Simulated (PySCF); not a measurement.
# C2H4AgF2N2: ligand-field states

Wanted: ligand-field states for C2H4AgF2N2 (`[F][Ag]1([F])<-[NH]=CC=[NH]->1`).

Computed with PySCF 2.14.0 and routines of our own; the level stands in each step. Atoms count from 0.

## (1) The starting structure

11 atoms, charge 0, states of the metal's open shell are computed; geometry from: GFN2-xTB, shaken.

## (2) Geometry optimisation at B3LYP-D3(BJ)/def2-SVP

The job: settings as JSON, then the geometry in Å.

```
{"job": {"xc": "B3LYP", "basis": "def2-SVP", "d3": "d3bj", "grid": 1, "maxiter": 40, "kind": "geom"}, "charge": 0, "metal": "Ag", "open_shell": "d9"}
Ag    -1.021830    -1.013860    -0.001660
N      0.931260    -0.896230    -0.006120
C      1.361330     0.395310    -0.007740
C      0.370240     1.366900     0.001680
N     -0.885140     0.934750    -0.009780
H      1.669410    -1.629450     0.000830
H      2.389270     0.591900    -0.030660
H      0.616670     2.396730     0.000310
H     -1.600080     1.664020    -0.046620
F     -2.896060    -0.976210     0.002190
F     -1.005540    -2.891910    -0.005040
```

The run is started by

```sh
OMP_NUM_THREADS=1 python lf_run.py task.json out
```

One launch serves the whole session: the jobs run in the order shown.

Log:

```text
step   0  E = -534.44537845  max force = 0.040577
step   1  E = -534.45327597  max force = 0.016088
step   2  E = -534.45158306  max force = 0.030904
step   3  E = -534.45460558  max force = 0.007348
step   4  E = -534.45381349  max force = 0.012791
step   5  E = -534.45478474  max force = 0.003324
step   6  E = -534.45491468  max force = 0.001345
step   7  E = -534.45495617  max force = 0.001938
step   8  E = -534.45509081  max force = 0.004711
step   9  E = -534.45518334  max force = 0.004618
step  10  E = -534.45532324  max force = 0.005706
step  11  E = -534.45589137  max force = 0.009493
step  12  E = -534.45806604  max force = 0.016551
step  13  E = -534.45770035  max force = 0.017741
step  14  E = -534.46112371  max force = 0.014509
step  15  E = -534.46269762  max force = 0.011992
step  16  E = -534.46145592  max force = 0.043444
step  17  E = -534.46521643  max force = 0.005716
step  18  E = -534.46558791  max force = 0.001909
step  19  E = -534.46584963  max force = 0.003126
step  20  E = -534.46596536  max force = 0.001980
step  21  E = -534.46603777  max force = 0.000868
step  22  E = -534.46607960  max force = 0.001171
step  23  E = -534.46611005  max force = 0.001204
step  24  E = -534.46612425  max force = 0.000710
step  25  E = -534.46612749  max force = 0.000204
optimisation converged
```

It took 5.5 min on 1 thread of Arm Neoverse V2, shared host; peak memory 0.5 GiB.

Step by step: (the energy doesn't fall at every step)

| step | energy from step 0 (eV) | largest force component (eV/Å) |
| --- | --- | --- |
| 0 | 0.0000 | 2.0866 |
| 1 | -0.2149 | 0.8273 |
| 2 | -0.1688 | 1.5891 |
| 3 | -0.2511 | 0.3778 |
| 4 | -0.2295 | 0.6577 |
| 5 | -0.2560 | 0.1709 |
| 6 | -0.2595 | 0.0692 |
| 7 | -0.2606 | 0.0997 |
| 8 | -0.2643 | 0.2422 |
| 9 | -0.2668 | 0.2375 |
| 10 | -0.2706 | 0.2934 |
| 11 | -0.2861 | 0.4881 |
| 12 | -0.3452 | 0.8511 |
| 13 | -0.3353 | 0.9123 |
| 14 | -0.4285 | 0.7461 |
| 15 | -0.4713 | 0.6167 |
| 16 | -0.4375 | 2.2340 |
| 17 | -0.5398 | 0.2939 |
| 18 | -0.5499 | 0.0982 |
| 19 | -0.5570 | 0.1607 |
| 20 | -0.5602 | 0.1018 |
| 21 | -0.5622 | 0.0446 |
| 22 | -0.5633 | 0.0602 |
| 23 | -0.5641 | 0.0619 |
| 24 | -0.5645 | 0.0365 |
| 25 | -0.5646 | 0.0105 |

Distances of close pairs at the start and the end, largest changes first:

| bond | before (Å) | after (Å) | change (Å) |
| --- | --- | --- | --- |
| Ag0–N4 | 1.953 | 2.291 | +0.337 |
| Ag0–N1 | 1.957 | 2.293 | +0.337 |
| Ag0–F9 | 1.875 | 1.993 | +0.118 |
| Ag0–F10 | 1.878 | 1.992 | +0.114 |
| C2–C3 | 1.388 | 1.494 | +0.106 |
| N1–C2 | 1.361 | 1.272 | -0.090 |
| C3–N4 | 1.328 | 1.272 | -0.056 |
| C2–H6 | 1.047 | 1.101 | +0.054 |

Where it ended (Å):

```xyz
11
charge 0, multiplicity 2
Ag   -1.22611   -1.20660    0.00862
N     1.04084   -0.86325   -0.04323
C     1.42033    0.35028   -0.02387
C     0.37112    1.41415   -0.01962
N    -0.84698    1.05248    0.03034
H     1.77658   -1.57319   -0.04106
H     2.47548    0.66345   -0.01098
H     0.69840    2.46434   -0.05935
H    -1.54709    1.79758    0.02636
F    -3.20433   -0.96859    0.02888
F    -1.02870   -3.18871    0.00132
```

| at the end point | value |
| --- | --- |
| point group (found at 0.08 Å tolerance) | C2 |
| rotational constants (GHz, main isotopes) | 2.966, 1.372, 0.938 |
| dipole moment (D) | 12.04 |
| ⟨S²⟩ | 0.756 |

## (3) Ligand-field states: state-averaged CASSCF

The job: settings as JSON, then the geometry in Å.

```
{"job": {"kind": "lf", "basis": {"metal": "x2c-TZVPall", "ligand": "x2c-SVPall"}, "nevpt": true, "tol": 5}, "charge": 0, "metal": "Ag", "open_shell": "d9"}
Ag     0.000000     0.000000     0.000000
N      2.263429     0.360998    -0.014166
C      2.633727     1.577266     0.010439
C      1.577266     2.633727    -0.010439
N      0.360998     2.263429     0.014166
H      3.003731    -0.343897     0.006100
H      3.686121     1.897924     0.045460
H      1.897924     3.686121    -0.045460
H     -0.343897     3.003731    -0.006100
F     -1.980277     0.217726    -0.012313
F      0.217726    -1.980277     0.012313
```

Method: state-averaged CASSCF of the metal d shell, SC-NEVPT2 on the averaged canonical orbitals, state-interaction spin-orbit coupling.

Log:

```text
basis functions 167, electrons 95, active (9e, 5o)
stage 1: DIIS on the effective Fock matrix, level shift 0.30
cycle   1  E = -5698.1524347628  dE = -5.698e+03  max|g| = 4.553e-01
cycle   2  E = -5698.3298786718  dE = -1.774e-01  max|g| = 2.471e-01
cycle   3  E = -5698.4442147562  dE = -1.143e-01  max|g| = 2.293e-01
cycle   4  E = -5698.5276800060  dE = -8.347e-02  max|g| = 1.008e-01
cycle   5  E = -5698.5471512241  dE = -1.947e-02  max|g| = 3.092e-02
cycle   6  E = -5698.5483385085  dE = -1.187e-03  max|g| = 1.479e-02
cycle   7  E = -5698.5493463465  dE = -1.008e-03  max|g| = 1.200e-02
cycle   8  E = -5698.5494323202  dE = -8.597e-05  max|g| = 7.281e-03
cycle   9  E = -5698.5496017208  dE = -1.694e-04  max|g| = 4.404e-03
cycle  10  E = -5698.5496310194  dE = -2.930e-05  max|g| = 2.427e-03
cycle  11  E = -5698.5496378845  dE = -6.865e-06  max|g| = 1.846e-03
cycle  12  E = -5698.5496418209  dE = -3.936e-06  max|g| = 1.324e-03
cycle  13  E = -5698.5496619656  dE = -2.014e-05  max|g| = 9.127e-04
cycle  14  E = -5698.5496662022  dE = -4.237e-06  max|g| = 9.650e-04
cycle  15  E = -5698.5496666970  dE = -4.947e-07  max|g| = 9.347e-04
cycle  16  E = -5698.5496675852  dE = -8.882e-07  max|g| = 9.183e-04
cycle  17  E = -5698.5496680867  dE = -5.015e-07  max|g| = 8.458e-04
cycle  18  E = -5698.5496681937  dE = -1.070e-07  max|g| = 6.349e-04
cycle  19  E = -5698.5496688835  dE = -6.898e-07  max|g| = 5.435e-04
cycle  20  E = -5698.5496699304  dE = -1.047e-06  max|g| = 5.030e-04
cycle  21  E = -5698.5496705333  dE = -6.029e-07  max|g| = 5.365e-04
cycle  22  E = -5698.5496717403  dE = -1.207e-06  max|g| = 4.611e-04
cycle  23  E = -5698.5496727600  dE = -1.020e-06  max|g| = 2.626e-04
cycle  24  E = -5698.5496725907  dE =  1.693e-07  max|g| = 3.175e-04
cycle  25  E = -5698.5496712844  dE =  1.306e-06  max|g| = 5.028e-04
cycle  26  E = -5698.5496666985  dE =  4.586e-06  max|g| = 8.375e-04
cycle  27  E = -5698.5496509491  dE =  1.575e-05  max|g| = 1.395e-03
stage 2: quasi-Newton rotations from the point of smallest gradient
cycle  29  E = -5698.5496733532  dE = -5.932e-07  max|g| = 1.598e-04
cycle  30  E = -5698.5496736953  dE = -3.420e-07  max|g| = 5.128e-05
cycle  31  E = -5698.5496737024  dE = -7.093e-09  max|g| = 3.906e-05
cycle  32  E = -5698.5496737045  dE = -2.130e-09  max|g| = 6.010e-06
converged average energy = -5698.5496737045

 mult deg   label        CASSCF/cm-1   NEVPT2/cm-1
   2   1   2B                  0.0           0.0
   2   1   2A              13235.3       16515.0
   2   1   2A              17893.0       22164.5
   2   1   2A              18947.6       24501.8
   2   1   2B              19821.3       25356.1

spin-orbit levels / cm-1
      0.00  x2  2B 0.99
  16582.23  x2  2A 0.94 2A 0.04
  22051.26  x2  2A 0.78 2A 0.18 2A 0.03
  23752.85  x2  2A 0.45 2B 0.44 2A 0.10
  27190.11  x2  2B 0.55 2A 0.37 2A 0.08
```

It took 14 s on 1 thread of Arm Neoverse V2, shared host; peak memory 0.6 GiB.

Warnings kept with the result: strongly covalent, metal-shell active space is small for this complex.

From this job:

| quantity | value |
| --- | --- |
| spin-orbit constant ζ | 1650 cm⁻¹ |

Powder susceptibility:

| T (K) | χT (cm³ K/mol) | μ(eff) |
| --- | --- | --- |
| 2 | 0.475 | 1.95 |
| 5 | 0.475 | 1.95 |
| 10 | 0.475 | 1.95 |
| 20 | 0.475 | 1.95 |
| 30 | 0.476 | 1.95 |
| 50 | 0.476 | 1.95 |
| 75 | 0.477 | 1.95 |
| 100 | 0.478 | 1.96 |
| 150 | 0.480 | 1.96 |
| 200 | 0.481 | 1.96 |
| 250 | 0.483 | 1.97 |
| 300 | 0.485 | 1.97 |

## (4) What came out

| quantity | value |
| --- | --- |
| point group | C2 |
| rotational constants (main isotopes) | 2.97, 1.37, 0.94 GHz |
| spin-orbit constant ζ (step 3, state-averaged CASSCF) | 1650 cm⁻¹ |
| ground multiplicity, μ(eff) at 300 K (step 3, 4 donors at 1.99 to 2.29 Å) | 2, 1.97 μB |

The optimisation took 25 steps and gained 0.565 eV; among the close pairs (by a distance rule), Ag0–N4 changed most, from 1.953 to 2.291 Å. In step 3, χT goes from 0.47 at 2 K to 0.48 cm³ K/mol at 300 K: nearly flat, so one level governs the whole range. The bonding is strongly covalent, and an active space of the metal's shell alone is small for it, so these values are rough.
